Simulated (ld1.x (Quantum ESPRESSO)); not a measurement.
# Potentials for Yb that differ in a few settings, part 2 of 2

One potential is built and tested. Then a few of its settings are changed, to learn what that costs or gains.

ld1.x (Quantum ESPRESSO) 7.5; first potential PBE, scalar-relativistic. Step numbers count through all parts.

## (6) Changed: functional BLYP; waves 4f channel at 1.32 Ry: rcut 0.60, rcutus 0.70 bohr

Yb.in

```
 &input
   title='Yb', zed=70., rel=1, dft='BLYP', iswitch=3,
   config='[Xe] 4f13 5d1 6s2 6p0',
   nld=4, rlderiv=2.55, eminld=-16.0, emaxld=5.0, deld=0.04
 /
 &inputp
   pseudotype=3, lpaw=.true., tm=.true., lloc=-1, rcloc=1.85,
   nlcc=.true.,
   which_augfun='PSQ', rmatch_augfun_nc=.true.,
   file_pseudopw='Yb.UPF', file_wfcaegen='ae.wfc', file_wfcncgen='nc.wfc', file_beta='beta', file_chi='chi', file_wfcusgen='us.wfc'
 /
8
5S  1  0   2.00   0.00  2.20  2.35  0.0
6S  2  0   2.00   0.00  2.20  2.35  0.0
5P  2  1   6.00   0.00  1.85  2.05  0.0
6P  3  1   0.00   0.00  1.85  2.05  0.0
4D  3  2  10.00   0.00  0.80  1.05  0.0
5D  4  2   1.00   0.00  0.80  1.05  0.0
4F  4  3  13.00   0.00  0.60  0.70  0.0
4F  4  3   0.00   1.32  0.60  0.70  0.0
 &test
   configts(1)='4d10 4f13 5s2 5p6 5d1 6s2 6p0'
 /
```

On the command line:

```bash
ld1.x < Yb.in > Yb.out
```

The output, Yb.out (without the banner and most projector matrices):

```text
     Program LD1 v.7.5
     --------------------------- All-electron run ----------------------------

     Yb
     scalar relativistic calculation

     atomic number is 70.00
     dft =BLYP   lsd =0 sic =0 latt =0  beta=0.20 tr2=1.0E-14
     Exchange-correlation= BLYP
                           (   1   3   1   3   0   0   0)
     mesh =1269 r(mesh) =  99.63413 a.u. xmin = -7.00 dx = 0.01250
     1 Ry =  13.60569312 eV, c = 137.03599908

     n l     nl                  e(Ry)          e(Ha)          e(eV)
     1 0     1S 1( 2.00)     -4502.4680     -2251.2340    -61259.1984
     2 0     2S 1( 2.00)      -763.2727      -381.6363    -10384.8541
     2 1     2P 1( 6.00)      -672.7271      -336.3635     -9152.9179
     3 0     3S 1( 2.00)      -172.4817       -86.2409     -2346.7335
     3 1     3P 1( 6.00)      -145.1954       -72.5977     -1975.4844
     4 0     4S 1( 2.00)       -34.3624       -17.1812      -467.5239
     4 1     4P 1( 6.00)       -25.3980       -12.6990      -345.5580
     3 2     3D 1(10.00)      -111.9846       -55.9923     -1523.6278
     5 0     5S 1( 2.00)        -4.3447        -2.1724       -59.1131
     5 1     5P 1( 6.00)        -2.2633        -1.1316       -30.7936
     4 2     4D 1(10.00)       -13.6046        -6.8023      -185.0997
     4 3     4F 1(13.00)        -0.6878        -0.3439        -9.3574
     5 2     5D 1( 1.00)        -0.1273        -0.0636        -1.7319
     6 0     6S 1( 2.00)        -0.3266        -0.1633        -4.4442
     6 1     6P 1( 0.00)        -0.0889        -0.0445        -1.2096

     final scf error:  5.8E-15 reached in  43 iterations

     Etot =  -28121.034411 Ry,  -14060.517206 Ha, -382606.164498 eV

     Ekin =   30651.344101 Ry,   15325.672051 Ha,  417032.781651 eV
     Encl =  -69192.640973 Ry,  -34596.320487 Ha, -941413.839450 eV
     Eh   =   11006.778385 Ry,    5503.389192 Ha,  149754.848979 eV
     Exc  =    -586.515924 Ry,    -293.257962 Ha,   -7979.955677 eV

     normalization and overlap integrals

     s(1S/1S) =  1.000000  <r> =   0.0197  <r2> =    0.0005  r(max) =   0.0123
     s(2S/2S) =  1.000000  <r> =   0.0833  <r2> =    0.0082  r(max) =   0.0708
     s(2P/2P) =  1.000000  <r> =   0.0741  <r2> =    0.0067  r(max) =   0.0572
     s(3S/3S) =  1.000000  <r> =   0.2167  <r2> =    0.0537  r(max) =   0.1997
     s(3P/3P) =  1.000000  <r> =   0.2162  <r2> =    0.0542  r(max) =   0.1972
     s(4S/4S) =  1.000000  <r> =   0.4875  <r2> =    0.2683  r(max) =   0.4557
     s(4P/4P) =  1.000000  <r> =   0.5176  <r2> =    0.3049  r(max) =   0.4731
     s(3D/3D) =  1.000000  <r> =   0.1961  <r2> =    0.0451  r(max) =   0.1595
     s(5S/5S) =  1.000000  <r> =   1.1919  <r2> =    1.6007  r(max) =   1.0661
     s(5P/5P) =  1.000000  <r> =   1.4177  <r2> =    2.2924  r(max) =   1.2080
     s(4D/4D) =  1.000000  <r> =   0.5585  <r2> =    0.3622  r(max) =   0.4912
     s(4F/4F) =  1.000000  <r> =   0.7415  <r2> =    0.7333  r(max) =   0.4790
     s(5D/5D) =  1.000000  <r> =   2.9138  <r2> =   10.9177  r(max) =   1.8711
     s(6S/6S) =  1.000000  <r> =   3.6829  <r2> =   15.5180  r(max) =   3.0849
     s(6P/6P) =  1.000000  <r> =   5.5813  <r2> =   36.5491  r(max) =   4.3776

     ------------------------ End of All-electron run ------------------------

     --------------------- Generating PAW atomic setup --------------------

      Generating local potential from pseudized AE potential:
      Matching radius rcloc =   1.8500

      Local pseudo, rcloc= 1.871 Estimated cut-off energy=     7.13 Ry

      Computing core charge for nlcc:

       r > 0.31 : true rho core
       r < 0.31 : rho core = a sin(br)/r    a= 198.16  b=   8.13

      Integrated core pseudo-charge :  16.96
      Wfc-us  5S rcutus= 2.343  Estimated cut-off energy=    10.53 Ry
      Wfc-us  6S rcutus= 2.343  Estimated cut-off energy=    21.49 Ry
      Wfc-us  5P rcutus= 2.068  Estimated cut-off energy=    19.63 Ry
      Wfc-us  6P rcutus= 2.068  Estimated cut-off energy=    35.17 Ry
      Wfc-us  4D rcutus= 1.053  Estimated cut-off energy=   112.35 Ry
      Wfc-us  5D rcutus= 1.053  Estimated cut-off energy=    91.21 Ry
      Wfc-us  4F rcutus= 0.706  Estimated cut-off energy=   312.25 Ry
      Wfc-us  4F rcutus= 0.706  Estimated cut-off energy=   320.67 Ry

     Required augmentation: PSQ   radius:    2.350000

     Q pseudized with Bessel functions
     Expected ecutrho=    1777.9809 due to l1=  3   l2=  3

     Estimated PAW energy =-1775.864012 Ryd

     The PAW screened D coefficients
     1.33543     3.58167     0.00000     0.00000     0.00000     0.00000
     0.00000     0.00000
     3.58167     2.89785     0.00000     0.00000     0.00000     0.00000
     0.00000     0.00000
     0.00000     0.00000     0.46497     0.37076     0.00000     0.00000
     0.00000     0.00000
     0.00000     0.00000     0.37076     0.09689     0.00000     0.00000
     0.00000     0.00000
     0.00000     0.00000     0.00000     0.00000   -18.55876    -0.71810
     0.00000     0.00000
     0.00000     0.00000     0.00000     0.00000    -0.71810    -0.04145
     0.00000     0.00000
     0.00000     0.00000     0.00000     0.00000     0.00000     0.00000
   -22.34361   -14.06567
     0.00000     0.00000     0.00000     0.00000     0.00000     0.00000
   -14.06567    -9.04162

     The PAW descreened D coefficients (US)
     6.48929     1.86710     0.00000     0.00000     0.00000     0.00000
     0.00000     0.00000
     1.86710     2.54221     0.00000     0.00000     0.00000     0.00000
     0.00000     0.00000
     0.00000     0.00000     0.66189    -0.29623     0.00000     0.00000
     0.00000     0.00000
     0.00000     0.00000    -0.29623    -0.53628     0.00000     0.00000
     0.00000     0.00000
     0.00000     0.00000     0.00000     0.00000    -9.07260     1.12857
     0.00000     0.00000
     0.00000     0.00000     0.00000     0.00000     1.12857     0.30208
     0.00000     0.00000
     0.00000     0.00000     0.00000     0.00000     0.00000     0.00000
   -17.00405    -9.21375
     0.00000     0.00000     0.00000     0.00000     0.00000     0.00000
    -9.21375    -9.88854

     ------------------- End of pseudopotential generation -------------------

     [... the all-electron block is printed once more ...]


     Computing logarithmic derivative in   2.54155
     Computing logarithmic derivative in   2.54155
     Computing the partial wave expansion
     R is outside the sphere for l=    0 j= 0.00
     R is outside the sphere for l=    0 j= 0.00
     R is outside the sphere for l=    1 j= 0.00
     R is outside the sphere for l=    1 j= 0.00
     R is outside the sphere for l=    2 j= 0.00
     R is outside the sphere for l=    2 j= 0.00
     R is outside the sphere for l=    3 j= 0.00
     R is outside the sphere for l=    3 j= 0.00

     ---------------------- Testing the pseudopotential ----------------------

     Yb
     scalar relativistic calculation

     atomic number is 70.00   valence charge is 34.00
     dft = SLA  LYP  B88  BLYP   lsd =0 sic =0 latt =0  beta=0.20 tr2=1.0E-14
     mesh =1269 r(mesh) =  99.63413 xmin = -7.00 dx = 0.01250

     n l     nl             e AE (Ry)        e PS (Ry)    De AE-PS (Ry)
     3 2     4D   1(10.00)      -13.60457      -13.60452       -0.00005
     4 3     4F   1(13.00)       -0.68775       -0.68771       -0.00004
     1 0     5S   1( 2.00)       -4.34474       -4.34471       -0.00003
     2 1     5P   1( 6.00)       -2.26328       -2.26326       -0.00002
     4 2     5D   1( 1.00)       -0.12729       -0.12728       -0.00001
     2 0     6S   1( 2.00)       -0.32664       -0.32664       -0.00000
     3 1     6P   1( 0.00)       -0.08891       -0.08891       -0.00000

     eps = 6.2E-15  iter =  8

     Etot =  -28121.034411 Ry,  -14060.517206 Ha, -382606.164498 eV
     Etotps = -1775.864018 Ry,    -887.932009 Ha,  -24161.860853 eV

     Ekin =    1788.628202 Ry,     894.314101 Ha,   24335.526433 eV
     Encl =   -4132.619882 Ry,   -2066.309941 Ha,  -56227.157907 eV
     Ehrt =    1154.643732 Ry,     577.321866 Ha,   15709.728291 eV
     Ecxc =    -586.516071 Ry,    -293.258035 Ha,   -7979.957670 eV
     (Ecc =     -79.125713 Ry,     -39.562856 Ha,   -1076.560169 eV)

     ---------------------- End of pseudopotential test ----------------------
```

It took 2.5 s on 1 thread, shared host. This counts the later configuration tests of the new file too.

The new file went through the configuration test as well (its log is not shown).

Yb.test.in

```
 &input
   title='Yb', zed=70., rel=1, dft='BLYP', iswitch=2,
   config='[Xe] 4f13 5d1 6s2 6p0'
 /
 &test
   file_pseudo='Yb.UPF', nconf=8,
   configts(1)='4d10 4f13 5s2 5p6 5d1 6s2 6p0',
   configts(2)='4d10 4f14 5s2 5p6 5d0 6s2 6p0',
   configts(3)='4d10 4f14 5s2 5p6 5d0 6s1 6p0',
   configts(4)='4d10 4f14 5s2 5p6 5d0 6s0 6p0',
   configts(5)='4d10 4f13 5s2 5p6 5d1 6s1 6p0',
   configts(6)='4d10 4f12 5s2 5p6 5d0 6s0 6p0',
   configts(7)='4d10 4f14 5s2 5p6 5d0 6s0 6p2',
   configts(8)='4d10 4f14 5s2 5p6 5d1 6s1 6p0'
 /
```

7 tests gave no usable energy difference (4d10 4f14 5s2 5p6 5d0 6s2 6p0; 4d10 4f14 5s2 5p6 5d0 6s1 6p0; 4d10 4f14 5s2 5p6 5d0 6s0 6p0; 4d10 4f13 5s2 5p6 5d1 6s1 6p0; others); the test run stopped with "negative rho".

Compared with the first run, the overlap operator is still not positive definite.

## (7) Results

What follows sums up all 2 parts.

No cutoffs could be read for these potentials. Test errors are all-electron less pseudo; runs with another core, reference, functional or relativity have tests of their own. The phase difference is the largest within 1 Ry of zero, over the channels with partial waves.

| change | outcome | bound ghosts | largest test error (meV) | phase difference near zero (rad) | lowest overlap eigenvalue (Bessel basis) |
| --- | --- | --- | --- | --- | --- |
| first potential | generated, overlap not positive | not determined | -5.2 (6 tests unsolved) | 0.004 | -0.072 |
| functional BLYP; waves 4f channel at 1.32 Ry: rcut 0.60, rcutus 0.70 bohr | generated, overlap not positive | not determined | none usable | 0.004 | -0.087 |

The first potential by itself. The overlap operator is not positive definite in p, so a plane-wave run would break down once the basis is large enough. The worst unpolarised test, 4d10 4f14 5s2 5p6 5d0 6s2 6p0, is off by 5.2 meV on 5.0 eV; by total energies transferability rates as good where solved. The test run broke off, so later configurations gave nothing; the verdict rests on few tests.
